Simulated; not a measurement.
# HfGa2SeS2: from a guess to a relaxed structure, part 3 of 4

The task: take a trial cell of HfGa2SeS2 to zero force and stress.

DFT PBE, scalar-relativistic, plane waves, PAW. The steps go on from the part before.

### Step 4. Relaxation on the finer mesh

The end of the coarse run is made exact in the group found at a tolerance of 0.06 Å and reduced to its primitive cell.

input.yaml reads:

```yaml
crystal:
  lattice:
    - [5.011276394, 0.0, 0.0]
    - [0.0, 5.011276394, 0.0]
    - [0.0, 0.0, 5.3181957857]
  atoms:
    - { symbol: Hf, position: [0.0, 0.0, 0.0] }
    - { symbol: Ga, position: [0.5, 0.5, 0.7573046847] }
    - { symbol: Ga, position: [0.5, 0.5, 0.2426953153] }
    - { symbol: Se, position: [0.0, 0.0, 0.5] }
    - { symbol: S, position: [0.0, 0.5, 0.5] }
    - { symbol: S, position: [0.5, 0.0, 0.5] }
basis:
  ecutwfc: 420
kpoints:
  mp_grid: { grid: [8, 8, 8] }
hamiltonian:
  xc: pbe
scf:
  occupations: { method: gaussian, width: 0.1 }
output:
  forces: true
  stress: true
  eigenvalues: true
relax:
  adjacent_minimum: "off"
  f_tol: 0.01
  max_steps: 80
  cell: { stress_tol: 0.05 }
```

Launch:

```
dft run input.yaml --threads 1 --pin off --max-ram 2560MiB --backend cpu --events-out ev --progress --plain --runs-dir out
```

Output:

```text
Warning: RAYON_NUM_THREADS=1 ignored (pool sized by the plan → 1); use --threads N
Engine: dft, x86_64-unknown-linux-gnu
Pseudopotentials: kind: paw
Pseudopotential: Hf, paw, valence charge 26, recommended cutoff 420 eV (normal), Hf.paw
Pseudopotential: Ga, paw, valence charge 13, recommended cutoff 420 eV (normal), Ga.paw
Pseudopotential: Se, paw, valence charge 16, recommended cutoff 420 eV (normal), Se.paw
Pseudopotential: S, paw, valence charge 6, recommended cutoff 420 eV (normal), S.paw
Functional definition: PBE
  parameter kappa = 0.804
  parameter beta = 0.06672455060314922
  exchange = pbe_x(kappa = kappa, mu = beta*pi^2/3)
  correlation = pbe_c(beta = beta)
Crystal: 6 atoms, lattice volume = 133.555 Å³
Basis set: ecut = 420 eV, 2629 PW (Γ), exchange–correlation on 72×72×72 points (8 copies of the dense FFT grid, shifted against one another)
Bands: 48, of which v1, the nominal top of the filled ones, is band 40 counted from 1 (39 counted from 0)
Symmetry: 16 space group operations
Space group: P4/mmm (ITA 123), of the structure as read, at distance tolerance 5.1e-5 Å
k-points: 75 of 512
Non-local potential: Hf, projectors of the file, l = 0: 3, l = 1: 2, l = 2: 2, l = 3: 3
Non-local potential: Ga, projectors of the file, l = 0: 2, l = 1: 2, l = 2: 3, l = 3: 1
Non-local potential: Se, projectors of the file, l = 0: 2, l = 1: 2, l = 2: 3, l = 3: 1
Non-local potential: S, projectors of the file, l = 0: 2, l = 1: 2, l = 2: 2
PAW form: soft (Blöchl's): semilocal exchange-correlation on the pseudo side does not see the compensation charge
PAW one-centre angular grid: Hf, 590 points (default); XC on 64 Gauss nodes
PAW one-centre angular grid: Ga, 590 points (default); XC on 64 Gauss nodes
PAW one-centre angular grid: Se, 590 points (default); XC on 64 Gauss nodes
PAW one-centre angular grid: S, 110 points (default); XC on 64 Gauss nodes
Initial density: superposition of atomic densities (neutral atoms: chi_scale 0, normalization atom), corrected by the library's trained network
Initial wavefunctions: pseudopotential atomic-orbital guess
Functional: x = pbe(κ = 0.804, μ = 0.2195149727645171), c = pbe(β = 0.06672455060314922)
SCF iter   1: F=—  HF=-30557.952803 eV  |F-HF|=—  |Δ(HF+E_count)|=         —  Δρ=5.66e-3  dr2=9.22e-2  ethr=1.77e-3  ⟨swp⟩=5.9  Hψ=12240  notcnv=0
preconditioner: auto → Kerker (q_TF=auto, 2.505 Å⁻¹)  [metal: Δε(μ)=0.007 eV  Ē_g=12.188 eV  σ=0.100 eV  W_gap=0.04  n_scr=28 (ndim 8)  ℏωp=25.3 eV  f_vac=0.001  D(μ)=5.42/eV (n_scr^D=40)]
SCF iter   2: F=—  HF=-30557.946735 eV  |F-HF|=—  |Δ(HF+E_count)|=   6.07e-3  Δρ=3.35e-3  dr2=3.19e-2  ethr=1.15e-4  ⟨swp⟩=1.0  Hψ=4200  notcnv=0
SCF iter   3: F=—  HF=-30557.944108 eV  |F-HF|=—  |Δ(HF+E_count)|=   2.63e-3  Δρ=5.14e-4  dr2=4.32e-4  ethr=3.99e-5  ⟨swp⟩=2.0  Hψ=4437  notcnv=0
SCF iter   4: F=—  HF=-30557.943712 eV  |F-HF|=—  |Δ(HF+E_count)|=   3.96e-4  Δρ=3.67e-4  dr2=2.01e-4  ethr=5.40e-7  ⟨swp⟩=2.0  Hψ=6515  notcnv=0
SCF iter   5: F=—  HF=-30557.943744 eV  |F-HF|=—  |Δ(HF+E_count)|=   3.20e-5  Δρ=1.02e-4  dr2=2.42e-5  ethr=2.51e-7  ⟨swp⟩=2.1  Hψ=6488  notcnv=0
SCF iter   6: F=—  HF=-30557.943938 eV  |F-HF|=—  |Δ(HF+E_count)|=   1.94e-4  Δρ=3.29e-5  dr2=2.09e-6  ethr=3.03e-8  ⟨swp⟩=2.0  Hψ=6420  notcnv=0  defer=7
SCF iter   7: F=—  HF=-30557.943937 eV  |F-HF|=—  |Δ(HF+E_count)|=   5.51e-7  Δρ=2.16e-5  dr2=7.78e-7  ethr=2.61e-9  ⟨swp⟩=2.0  Hψ=6474  notcnv=0  defer=7
SCF iter   8: F=—  HF=-30557.943937 eV  |F-HF|=—  |Δ(HF+E_count)|=   1.12e-7  Δρ=1.01e-5  dr2=1.33e-7  ethr=9.72e-10  ⟨swp⟩=2.0  Hψ=5770  notcnv=0  defer=7
SCF iter   9: F=-30557.943937 eV  HF=-30557.943937 eV  |F-HF|=6.37e-9  |Δ(HF+E_count)|=   7.69e-8  Δρ=3.74e-6  dr2=3.66e-8  ethr=1.25e-10  ⟨swp⟩=8.1  Hψ=14715  notcnv=0
SCF 1 converged in 9 iterations: F = -30557.943937 eV  dr2 = 3.66e-8
relax step   1: F+E_penalty+E_count = -30557.94393734 eV  Δ(F+E_penalty+E_count) = +0.000e0 eV  max|allowed force component| = 8.921e-3 eV/Å  Δτ_max = 0.0000 Å  P = +0.627 GPa  Ω = 133.555 Å³  (9 SCF iters, dr2 threshold 1.00e-7 eV, accepted)
Crystal: 6 atoms, lattice volume = 135.405 Å³
Basis set: ecut = 420 eV, 2617 PW (Γ), exchange–correlation on 72×72×72 points (8 copies of the dense FFT grid, shifted against one another)
Initial density: handed on by an earlier stage of this run
Initial wavefunctions: those handed on with the density
iter 1 solved again at ethr=4.09e-5 eV; its pass at ethr=3.10e-3 eV (dr2=3.27e-2 eV) is discarded
SCF iter   1: F=—  HF=-30558.017251 eV  |F-HF|=—  |Δ(HF+E_count)|=         —  Δρ=3.02e-3  dr2=3.28e-2  ethr=4.09e-5  ⟨swp⟩=1.5  Hψ=18348  notcnv=0
preconditioner: auto → Kerker (q_TF=auto, 2.499 Å⁻¹)  [metal: Δε(μ)=0.004 eV  Ē_g=12.155 eV  σ=0.100 eV  W_gap=0.03  n_scr=32 (ndim 8)  ℏωp=25.1 eV  f_vac=0.001  D(μ)=5.59/eV (n_scr^D=40)]
SCF iter   2: F=—  HF=-30558.012448 eV  |F-HF|=—  |Δ(HF+E_count)|=   4.80e-3  Δρ=1.84e-3  dr2=1.54e-2  ethr=4.09e-5  ⟨swp⟩=1.0  Hψ=3600  notcnv=0
SCF iter   3: F=—  HF=-30558.008692 eV  |F-HF|=—  |Δ(HF+E_count)|=   3.76e-3  Δρ=5.08e-4  dr2=8.55e-4  ethr=1.93e-5  ⟨swp⟩=2.0  Hψ=5039  notcnv=0
SCF iter   4: F=—  HF=-30558.008539 eV  |F-HF|=—  |Δ(HF+E_count)|=   1.54e-4  Δρ=2.92e-4  dr2=1.69e-4  ethr=1.07e-6  ⟨swp⟩=2.0  Hψ=6474  notcnv=0
SCF iter   5: F=—  HF=-30558.008716 eV  |F-HF|=—  |Δ(HF+E_count)|=   1.77e-4  Δρ=1.10e-4  dr2=2.32e-5  ethr=2.11e-7  ⟨swp⟩=2.0  Hψ=6578  notcnv=0
SCF iter   6: F=—  HF=-30558.008722 eV  |F-HF|=—  |Δ(HF+E_count)|=   5.43e-6  Δρ=6.51e-5  dr2=6.58e-6  ethr=2.90e-8  ⟨swp⟩=2.0  Hψ=6541  notcnv=0
SCF iter   7: F=—  HF=-30558.008719 eV  |F-HF|=—  |Δ(HF+E_count)|=   2.84e-6  Δρ=2.55e-5  dr2=1.16e-6  ethr=8.23e-9  ⟨swp⟩=2.0  Hψ=6442  notcnv=0
SCF iter   8: F=-30558.008719 eV  HF=-30558.008719 eV  |F-HF|=5.07e-9  |Δ(HF+E_count)|=   4.04e-7  Δρ=8.43e-6  dr2=1.33e-7  ethr=7.50e-10  ⟨swp⟩=5.3  Hψ=15220  notcnv=0
SCF 2 converged in 8 iterations: F = -30558.008719 eV  dr2 = 1.33e-7
relax step   2: F+E_penalty+E_count = -30558.00871931 eV  Δ(F+E_penalty+E_count) = -6.478e-2 eV  max|allowed force component| = 4.828e-2 eV/Å  Δτ_max = 0.0105 Å  P = +0.397 GPa  Ω = 135.405 Å³  energy of the carried Pulay correction = -2.507e-4 eV  (8 SCF iters, dr2 threshold 6.00e-7 eV, accepted)
Crystal: 6 atoms, lattice volume = 137.726 Å³
Basis set: ecut = 420 eV, 2721 PW (Γ), exchange–correlation on 72×72×72 points (8 copies of the dense FFT grid, shifted against one another)
iter 1 solved again at ethr=4.85e-5 eV; its pass at ethr=3.10e-3 eV (dr2=3.88e-2 eV) is discarded
SCF iter   1: F=—  HF=-30558.032650 eV  |F-HF|=—  |Δ(HF+E_count)|=         —  Δρ=2.91e-3  dr2=3.87e-2  ethr=4.85e-5  ⟨swp⟩=1.3  Hψ=18973  notcnv=0
preconditioner: auto → Kerker (q_TF=auto, 2.492 Å⁻¹)  [metal: Δε(μ)=0.004 eV  Ē_g=12.112 eV  σ=0.100 eV  W_gap=0.02  n_scr=32 (ndim 8)  ℏωp=24.9 eV  f_vac=0.005  D(μ)=5.73/eV (n_scr^D=56)]
SCF iter   2: F=—  HF=-30558.028037 eV  |F-HF|=—  |Δ(HF+E_count)|=   4.61e-3  Δρ=1.75e-3  dr2=1.68e-2  ethr=4.83e-5  ⟨swp⟩=1.0  Hψ=3600  notcnv=0
SCF iter   3: F=—  HF=-30558.024707 eV  |F-HF|=—  |Δ(HF+E_count)|=   3.33e-3  Δρ=4.69e-4  dr2=6.95e-4  ethr=2.10e-5  ⟨swp⟩=2.0  Hψ=4316  notcnv=0
SCF iter   4: F=—  HF=-30558.024677 eV  |F-HF|=—  |Δ(HF+E_count)|=   2.98e-5  Δρ=3.48e-4  dr2=2.71e-4  ethr=8.69e-7  ⟨swp⟩=2.0  Hψ=6577  notcnv=0
SCF iter   5: F=—  HF=-30558.024781 eV  |F-HF|=—  |Δ(HF+E_count)|=   1.04e-4  Δρ=1.10e-4  dr2=2.96e-5  ethr=3.39e-7  ⟨swp⟩=2.0  Hψ=6562  notcnv=0
SCF iter   6: F=—  HF=-30558.024779 eV  |F-HF|=—  |Δ(HF+E_count)|=   1.45e-6  Δρ=6.31e-5  dr2=7.62e-6  ethr=3.70e-8  ⟨swp⟩=2.0  Hψ=6179  notcnv=0
SCF iter   7: F=—  HF=-30558.024782 eV  |F-HF|=—  |Δ(HF+E_count)|=   2.40e-6  Δρ=2.83e-5  dr2=1.63e-6  ethr=9.52e-9  ⟨swp⟩=2.1  Hψ=6629  notcnv=0
SCF iter   8: F=-30558.024782 eV  HF=-30558.024782 eV  |F-HF|=8.22e-10  |Δ(HF+E_count)|=   4.24e-7  Δρ=8.34e-6  dr2=1.73e-7  ethr=7.50e-10  ⟨swp⟩=6.6  Hψ=18278  notcnv=0
the search or the solves at the SCF's close seem to have found levels that the self-consistency loop had missed (the run counts 1). By its estimate they hold under 1e-12 electrons; where the run keeps them, the occupations were computed again with them
SCF 3 converged in 8 iterations: F = -30558.024782 eV  dr2 = 1.73e-7
relax step   3: F+E_penalty+E_count = -30558.02478207 eV  Δ(F+E_penalty+E_count) = -1.606e-2 eV  max|allowed force component| = 3.098e-2 eV/Å  Δτ_max = 0.0175 Å  P = +0.121 GPa  Ω = 137.726 Å³  energy of the carried Pulay correction = -5.728e-4 eV  (8 SCF iters, dr2 threshold 6.00e-7 eV, accepted)
Crystal: 6 atoms, lattice volume = 138.406 Å³
iter 1 solved again at ethr=2.74e-6 eV; its pass at ethr=3.10e-3 eV (dr2=2.19e-3 eV) is discarded
SCF iter   1: F=—  HF=-30558.024882 eV  |F-HF|=—  |Δ(HF+E_count)|=         —  Δρ=6.37e-4  dr2=2.00e-3  ethr=2.74e-6  ⟨swp⟩=2.0  Hψ=15334  notcnv=0
preconditioner: auto → Kerker (q_TF=auto, 2.490 Å⁻¹)  [metal: Δε(μ)=0.007 eV  Ē_g=12.092 eV  σ=0.100 eV  W_gap=0.04  n_scr=32 (ndim 8)  ℏωp=24.9 eV  f_vac=0.006  D(μ)=5.77/eV (n_scr^D=56)]
SCF iter   2: F=—  HF=-30558.024704 eV  |F-HF|=—  |Δ(HF+E_count)|=   1.78e-4  Δρ=3.73e-4  dr2=7.52e-4  ethr=2.51e-6  ⟨swp⟩=1.0  Hψ=3600  notcnv=0
SCF iter   3: F=—  HF=-30558.024610 eV  |F-HF|=—  |Δ(HF+E_count)|=   9.44e-5  Δρ=8.91e-5  dr2=2.78e-5  ethr=9.40e-7  ⟨swp⟩=2.0  Hψ=5040  notcnv=0
SCF iter   4: F=—  HF=-30558.024825 eV  |F-HF|=—  |Δ(HF+E_count)|=   2.15e-4  Δρ=7.45e-5  dr2=1.60e-5  ethr=3.47e-8  ⟨swp⟩=2.3  Hψ=6650  notcnv=0
SCF iter   5: F=—  HF=-30558.024824 eV  |F-HF|=—  |Δ(HF+E_count)|=   1.43e-6  Δρ=2.16e-5  dr2=2.05e-6  ethr=2.01e-8  ⟨swp⟩=2.0  Hψ=4037  notcnv=0
SCF iter   6: F=—  HF=-30558.024824 eV  |F-HF|=—  |Δ(HF+E_count)|=   5.25e-8  Δρ=7.64e-6  dr2=1.02e-7  ethr=2.56e-9  ⟨swp⟩=3.0  Hψ=6981  notcnv=0
SCF iter   7: F=—  HF=-30558.024824 eV  |F-HF|=—  |Δ(HF+E_count)|=   3.33e-9  Δρ=5.53e-6  dr2=4.06e-8  ethr=9.81e-11  ⟨swp⟩=5.4  Hψ=15953  notcnv=0
SCF iter   8: F=-30558.024824 eV  HF=-30558.024824 eV  |F-HF|=5.24e-10  |Δ(HF+E_count)|=   3.32e-8  Δρ=1.62e-6  dr2=6.09e-9  ethr=5.07e-11  ⟨swp⟩=5.0  Hψ=13779  notcnv=0
SCF 4 converged in 8 iterations: F = -30558.024824 eV  dr2 = 6.09e-9
relax step   4: F+E_penalty+E_count = -30558.02482360 eV  Δ(F+E_penalty+E_count) = -4.152e-5 eV  max|allowed force component| = 5.224e-2 eV/Å  Δτ_max = 0.0038 Å  P = -0.080 GPa  Ω = 138.406 Å³  energy of the carried Pulay correction = -6.689e-4 eV  (8 SCF iters, dr2 threshold 7.85e-8 eV, accepted)
Crystal: 6 atoms, lattice volume = 138.259 Å³
iter 1 solved again at ethr=1.51e-7 eV; its pass at ethr=3.10e-3 eV (dr2=1.20e-4 eV) is discarded
SCF iter   1: F=—  HF=-30558.024851 eV  |F-HF|=—  |Δ(HF+E_count)|=         —  Δρ=2.09e-4  dr2=1.14e-4  ethr=1.51e-7  ⟨swp⟩=2.0  Hψ=15239  notcnv=0
preconditioner: auto → Kerker (q_TF=auto, 2.491 Å⁻¹)  [metal: Δε(μ)=0.004 eV  Ē_g=12.098 eV  σ=0.100 eV  W_gap=0.02  n_scr=32 (ndim 8)  ℏωp=24.9 eV  f_vac=0.006  D(μ)=5.81/eV (n_scr^D=56)]
SCF iter   2: F=—  HF=-30558.025069 eV  |F-HF|=—  |Δ(HF+E_count)|=   2.18e-4  Δρ=1.22e-4  dr2=4.23e-5  ethr=1.43e-7  ⟨swp⟩=1.1  Hψ=3612  notcnv=0
SCF iter   3: F=—  HF=-30558.025062 eV  |F-HF|=—  |Δ(HF+E_count)|=   6.49e-6  Δρ=2.58e-5  dr2=8.87e-7  ethr=5.28e-8  ⟨swp⟩=2.0  Hψ=5882  notcnv=0
SCF iter   4: F=—  HF=-30558.025062 eV  |F-HF|=—  |Δ(HF+E_count)|=   6.86e-7  Δρ=1.84e-5  dr2=4.66e-7  ethr=1.11e-9  ⟨swp⟩=3.0  Hψ=7130  notcnv=0
iter 5 did not close the SCF: its close was put off for the readings that it lacked (scf_convergence_deferred on its scf_iter line)
SCF iter   5: F=-30558.025062 eV  HF=-30558.025062 eV  |F-HF|=1.14e-7  |Δ(HF+E_count)|=  1.67e-10  Δρ=6.88e-6  dr2=1.40e-7  ethr=5.83e-10  ⟨swp⟩=2.0  Hψ=5848  notcnv=0
SCF iter   6: F=-30558.025062 eV  HF=-30558.025062 eV  |F-HF|=1.55e-8  |Δ(HF+E_count)|=   3.11e-8  Δρ=2.72e-6  dr2=1.96e-8  ethr=1.75e-10  ⟨swp⟩=3.5  Hψ=16160  notcnv=0
SCF 5 converged in 6 iterations: F = -30558.025062 eV  dr2 = 1.96e-8
relax step   5: F+E_penalty+E_count = -30558.02506168 eV  Δ(F+E_penalty+E_count) = -2.381e-4 eV  max|allowed force component| = 1.605e-4 eV/Å  Δτ_max = 0.0035 Å  P = -0.003 GPa  Ω = 138.259 Å³  energy of the carried Pulay correction = -6.476e-4 eV  (6 SCF iters, dr2 threshold 1.71e-7 eV, accepted)
Initial wavefunctions: pseudopotential atomic-orbital guess (no wavefunctions were taken with the density)
iter 1 solved again at ethr=6.94e-8 eV; its pass at ethr=3.10e-3 eV (dr2=5.56e-5 eV) is discarded
SCF iter   1: F=—  HF=-30558.021173 eV  |F-HF|=—  |Δ(HF+E_count)|=         —  Δρ=5.82e-4  dr2=1.13e-5  ethr=6.94e-8  ⟨swp⟩=3.0  Hψ=21947  notcnv=0
preconditioner: auto → Kerker (q_TF=auto, 2.491 Å⁻¹)  [metal: Δε(μ)=0.004 eV  Ē_g=12.098 eV  σ=0.100 eV  W_gap=0.02  n_scr=32 (ndim 8)  ℏωp=24.9 eV  f_vac=0.006  D(μ)=5.80/eV (n_scr^D=56)]
SCF iter   2: F=—  HF=-30558.024594 eV  |F-HF|=—  |Δ(HF+E_count)|=   3.42e-3  Δρ=2.96e-4  dr2=2.86e-6  ethr=1.42e-8  ⟨swp⟩=2.0  Hψ=5132  notcnv=0
SCF iter   3: F=—  HF=-30558.025650 eV  |F-HF|=—  |Δ(HF+E_count)|=   1.06e-3  Δρ=3.86e-5  dr2=9.52e-8  ethr=3.57e-9  ⟨swp⟩=2.0  Hψ=5131  notcnv=0
SCF iter   4: F=—  HF=-30558.025667 eV  |F-HF|=—  |Δ(HF+E_count)|=   1.76e-5  Δρ=4.07e-6  dr2=1.46e-8  ethr=1.19e-10  ⟨swp⟩=2.6  Hψ=6660  notcnv=0
SCF iter   5: F=—  HF=-30558.025667 eV  |F-HF|=—  |Δ(HF+E_count)|=   8.53e-8  Δρ=1.20e-6  dr2=4.59e-9  ethr=1.82e-11  ⟨swp⟩=2.0  Hψ=5837  notcnv=0
SCF iter   6: F=—  HF=-30558.025667 eV  |F-HF|=—  |Δ(HF+E_count)|=  6.51e-10  Δρ=6.79e-7  dr2=1.42e-9  ethr=5.74e-12  ⟨swp⟩=2.0  Hψ=5385  notcnv=0
SCF iter   7: F=—  HF=-30558.025667 eV  |F-HF|=—  |Δ(HF+E_count)|=  2.04e-10  Δρ=3.87e-7  dr2=3.75e-10  ethr=1.77e-12  ⟨swp⟩=2.0  Hψ=5023  notcnv=0
SCF iter   8: F=-30558.025667 eV  HF=-30558.025667 eV  |F-HF|=7.28e-12  |Δ(HF+E_count)|=  7.49e-10  Δρ=1.15e-7  dr2=4.36e-11  ethr=1.00e-12  ⟨swp⟩=3.0  Hψ=13594  notcnv=0
SCF 6 converged in 8 iterations: F = -30558.025667 eV  dr2 = 4.36e-11
relax step   6: F+E_penalty+E_count = -30558.02566742 eV  Δ(F+E_penalty+E_count) = -6.057e-4 eV  max|allowed force component| = 1.712e-4 eV/Å  Δτ_max = 0.0000 Å  P = -0.005 GPa  Ω = 138.259 Å³  stress off target by 1.13e-2 GPa  SCF on the basis re-selected at this cell (its energy is not comparable with the rows above)  (8 SCF iters)
basis re-selected at this cell: Δ(F+E_penalty+E_count) = -6.057e-4 eV, ΔP = -0.002 GPa vs the last step (what re-selecting the basis moved, of the pressure what is left beyond the Pulay correction that the steps carried, after the strain that the cell walked since its last selection, with what the two solves' SCF thresholds leave and, on support functions, any second-order correction that the steps lacked; it is no measure of the basis error at this ecutwfc). This SCF's stress stands 1.13e-2 GPa from its target on what of the cell is left free (relax.cell.stress_tol is 5.00e-2 GPa) and its largest allowed force component is 1.71e-4 eV/Å (relax.f_tol is 1.00e-2 eV/Å): within both
SCF converged after 8 iterations
Free energy (F): -30558.025667 eV
Harris-Foulkes:  -30558.025667 eV  (|F-HF|=7.28e-12)
Internal energy: -30557.996683 eV  (E = F + TS)
E sigma→0 (E₀):  -30558.011175 eV
Entropy (-TS):   -0.028985 eV (-4.831 meV/atom)
Fermi energy:    9.359555 eV
--- Per-component energies (eV) ---
  E_band       = -718.282098
  E_kinetic    = 975.376313
  E_local      = -13797.504352  (includes V_loc(G=0)·N_el)
  E_nonlocal   = -936.743948
  E_hartree    = 6433.028274
  E_xc         = -732.511164
  E_vxc        = -649.068282  (∫ρ·V_xc dr)
  E_paw        = -14008.720861  (= ΣΔE_a)
  E_vpaw       = 823.602217  (= ΣTr[D̂ρ^β])
  E_aug_tail   = -0.000891  (compensation charges beyond the density's cutoff)
  E_ewald      = -8490.920055
  E_smearing   = -0.028985  (= −TS)
  E_closure    = -0.000000  (closes the sum)
  Σ components = -30558.025667   (vs F -30558.025667, Δ=0.00e0)
--- Forces (eV/Å), atoms counted from 1 ---
  atom   1  Hf     0.00000000    -0.00000000     0.00000000
  atom   2  Ga     0.00000000     0.00000000    -0.00017121
  atom   3  Ga     0.00000000     0.00000000     0.00017121
  atom   4  Se     0.00000000     0.00000000     0.00000000
  atom   5  S      0.00000000     0.00000000     0.00000000
  atom   6  S     -0.00000000     0.00000000     0.00000000
  max |Σ_I F_I| component: 7.89e-31 eV/Å
--- Stress (GPa, compression-positive) ---
       -0.001948       0.000000       0.000000
        0.000000      -0.001948       0.000000
        0.000000       0.000000      -0.011278
  P = ⅓ Tr σ = -0.0051 GPa (-0.051 kbar)
--- Band table (eV; the first three rows and the last of 75) ---
  k-point 0: bands = ["-54.5442", "-39.8561", "-39.8551", "-39.7331", "-39.7331", "-39.7057", "-23.1750", "-23.1750", "-23.0617", "-6.5690", "-5.8159", "-5.6064", "-5.6064", "-5.5507", "-5.4951", "-5.4604", "-5.4556", "-5.3288", "-5.3288", "-5.2090", "-4.6215", "-4.6215", "-4.5178", "-4.5036", "-4.4354", "-4.4354", "-4.4197", "-3.1392", "-2.3172", "2.3975", "2.3975", "2.9218", "3.8189", "5.9289", "5.9289", "6.9397", "6.9588", "7.1910", "8.9596", "8.9596", "9.5255", "9.7208", "10.0292", "10.4178", "11.1312", "11.7401", "11.7401", "12.8268"]
  k-point 1: bands = ["-54.5442", "-39.8561", "-39.8551", "-39.7331", "-39.7331", "-39.7058", "-23.1749", "-23.1749", "-23.0623", "-6.5346", "-5.7921", "-5.5963", "-5.5963", "-5.5482", "-5.4936", "-5.4628", "-5.4571", "-5.3399", "-5.3399", "-5.2312", "-4.6215", "-4.6215", "-4.5180", "-4.5036", "-4.4351", "-4.4351", "-4.4186", "-3.1363", "-2.2812", "2.3806", "2.3806", "2.6960", "3.8640", "5.9476", "5.9476", "6.2829", "6.8212", "7.6278", "9.0557", "9.0557", "9.4646", "9.7023", "9.7465", "11.2204", "11.4142", "11.4142", "11.8134", "12.6967"]
  k-point 2: bands = ["-54.5441", "-39.8561", "-39.8551", "-39.7331", "-39.7331", "-39.7063", "-23.1748", "-23.1748", "-23.0636", "-6.4499", "-5.7246", "-5.5674", "-5.5674", "-5.5413", "-5.4893", "-5.4691", "-5.4613", "-5.3712", "-5.3712", "-5.2946", "-4.6215", "-4.6215", "-4.5185", "-4.5037", "-4.4343", "-4.4343", "-4.4154", "-3.1294", "-2.1876", "2.2398", "2.3402", "2.3402", "3.9023", "5.4109", "5.9998", "5.9998", "6.5797", "8.0630", "9.1500", "9.2770", "9.2770", "9.8118", "10.0879", "10.8766", "10.8766", "12.2413", "12.7678", "12.7678"]
  k-point 74: bands = ["-54.5441", "-39.8561", "-39.8550", "-39.7332", "-39.7332", "-39.7069", "-23.1753", "-23.1753", "-23.0653", "-5.5221", "-5.5202", "-5.5097", "-5.5097", "-5.4907", "-5.4822", "-5.4774", "-5.4753", "-5.4721", "-5.4721", "-5.2542", "-4.6216", "-4.6216", "-4.5176", "-4.5040", "-4.4333", "-4.4333", "-4.3271", "-3.8584", "-3.8584", "1.6312", "2.9938", "3.2690", "5.3235", "5.3235", "6.4860", "6.4860", "6.7151", "7.5627", "7.6101", "9.1533", "10.0122", "10.2895", "10.4179", "10.8297", "10.8297", "11.6875", "11.6875", "12.3515"]
--- Relaxed structure (5 steps of the walk, 5 accepted, 1 SCFs on fresh bases) ---
  F+E_penalty+E_count = -30558.02566742 eV   max|allowed force component| = 1.712e-4 eV/Å   (the final SCF, on the basis selected at the relaxed cell)
  cell:  # Å, volume = 138.2589 Å³
    - [5.173697436945837, -7.552576889568702e-34, 0.0]
    - [-7.552576889568702e-34, 5.173697436945837, 0.0]
    - [0.0, 0.0, 5.1652459314481725]
  atoms:
    - { symbol: Hf, position: [7.32608554755395e-35, 1.9040816604127586e-35, -1.0872882119416473e-19] }
    - { symbol: Ga, position: [0.5, 0.5, 0.7520927693525169] }
    - { symbol: Ga, position: [0.5, 0.5, 0.2479072306474834] }
    - { symbol: Se, position: [2.077725901191531e-34, -1.7514548781720372e-37, 0.5] }
    - { symbol: S, position: [-8.767282704449809e-35, 0.5, 0.5] }
    - { symbol: S, position: [0.5, 4.4787203313256815e-36, 0.5] }
```

It took 62 s on 1 thread of AMD EPYC 9R45 (Zen 5), shared host; peak memory 0.73 GiB.

The steps of the relaxation:

```
step  E - E(step 1) (eV/cell)  largest force component (eV/Å)  pressure (GPa)  volume (Å³)
   1                   0.0000                          0.0089            0.63       133.56
   2                  -0.0648                          0.0483            0.40       135.41
   3                  -0.0808                          0.0310            0.12       137.73
   4                  -0.0809                          0.0522           -0.08       138.41
   5                  -0.0811                          0.0002            0.00       138.26
   6                  -0.0817                          0.0002           -0.01       138.26
```

Step 1 is the start. Step 6 repeats the geometry before it on a plane-wave basis chosen anew for that cell, so its energy need not be comparable with the rows above.

|  | before | after | change |
| --- | --- | --- | --- |
| a (Å) | 5.011 | 5.174 | +3.2 % |
| b (Å) | 5.011 | 5.174 | +3.2 % |
| c (Å) | 5.318 | 5.165 | -2.9 % |
| volume (Å³/atom) | 22.26 | 23.04 | +3.5 % |
| shortest distance (Å) | 2.506 | 2.561 | +2.2 % |
| space group (0.01 Å) | P4/mmm | P4/mmm | same |

The run keeps the 16 symmetry operations of the start, so it could not have lowered the symmetry.

[end of part 3 of 4]
